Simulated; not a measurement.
# MnB4: the cost of one run

Computed with an electronic-structure code (DFT PBE, scalar-relativistic, plane waves, PAW, unless a step's input says otherwise).

## (1) The starting structure

The structure is orthorhombic, space group Pnnm (No. 58). Conventional cell: a = 4.593 Å, b = 5.332 Å, c = 2.937 Å, α = 90.00°, β = 90.00°, γ = 90.00°. Mn (site symmetry 2/m) has 12 B at 2.00 to 2.24 Å in its first shell of neighbours. Around B (site symmetry m) lie 5 B at 1.71 to 2.05 Å and 3 Mn at 2.11 to 2.24 Å. Around B (site symmetry m) lie 4 B at 1.71 to 1.87 Å and 3 Mn at 2.00 to 2.14 Å.

Structure file:

```cif
data_structure
_symmetry_space_group_name_H-M 'Pnnm'
_symmetry_Int_Tables_number 58
_cell_length_a 4.5928
_cell_length_b 5.3317
_cell_length_c 2.9374
_cell_angle_alpha 90.000
_cell_angle_beta 90.000
_cell_angle_gamma 90.000
_cell_volume 71.93
loop_
_atom_site_label
_atom_site_type_symbol
_atom_site_symmetry_multiplicity
_atom_site_Wyckoff_symbol
_atom_site_fract_x
_atom_site_fract_y
_atom_site_fract_z
_atom_site_occupancy
Mn1 Mn 2 a 0.50000 0.50000 0.50000 1
B1 B 4 g 0.66484 0.86987 0.50000 1
B2 B 4 g 0.73634 0.18442 0.50000 1
```

The start is a polymorph listed in a database, not an invented cell.

## (2) Probe: one point on a coarse mesh

Input file input.yaml:

```yaml
crystal:
  lattice:
    - [4.59284306, 0.0, 0.0]
    - [0.0, 5.33173609, 0.0]
    - [0.0, 0.0, 2.93741822]
  atoms:
    - { symbol: Mn, position: [0.5, 0.5, 0.5], spin: -4.0 }
    - { symbol: Mn, position: [0.0, 0.0, 0.0], spin: -4.0 }
    - { symbol: B, position: [0.66484153, 0.86986816, 0.5] }
    - { symbol: B, position: [0.33515847, 0.13013184, 0.5] }
    - { symbol: B, position: [0.16484153, 0.63013184, 0.0] }
    - { symbol: B, position: [0.83515847, 0.36986816, 0.0] }
    - { symbol: B, position: [0.73633587, 0.18442202, 0.5] }
    - { symbol: B, position: [0.26366413, 0.81557798, 0.5] }
    - { symbol: B, position: [0.23633587, 0.31557798, 0.0] }
    - { symbol: B, position: [0.76366413, 0.68442202, 0.0] }
basis:
  ecutwfc: 420
kpoints:
  mp_grid: { grid: [4, 4, 6] }
hamiltonian:
  xc: pbe
scf:
  occupations: { method: gaussian, width: 0.1 }
  lower_state_search: "off"
output:
  forces: true
  stress: true
  eigenvalues: true
  populations: true
magnetization:
  spin_polarized: true
```

Run with:

```sh
$ dft run input.yaml --threads 1 --pin off --max-ram 2560MiB --backend cpu --events-out ev --progress --plain --runs-dir out
```

**Question.** How long does this run take on 1 thread of AMD EPYC (Zen 3), shared host, and how much memory does it need?

About 42 s, with a peak of 0.46 GiB.
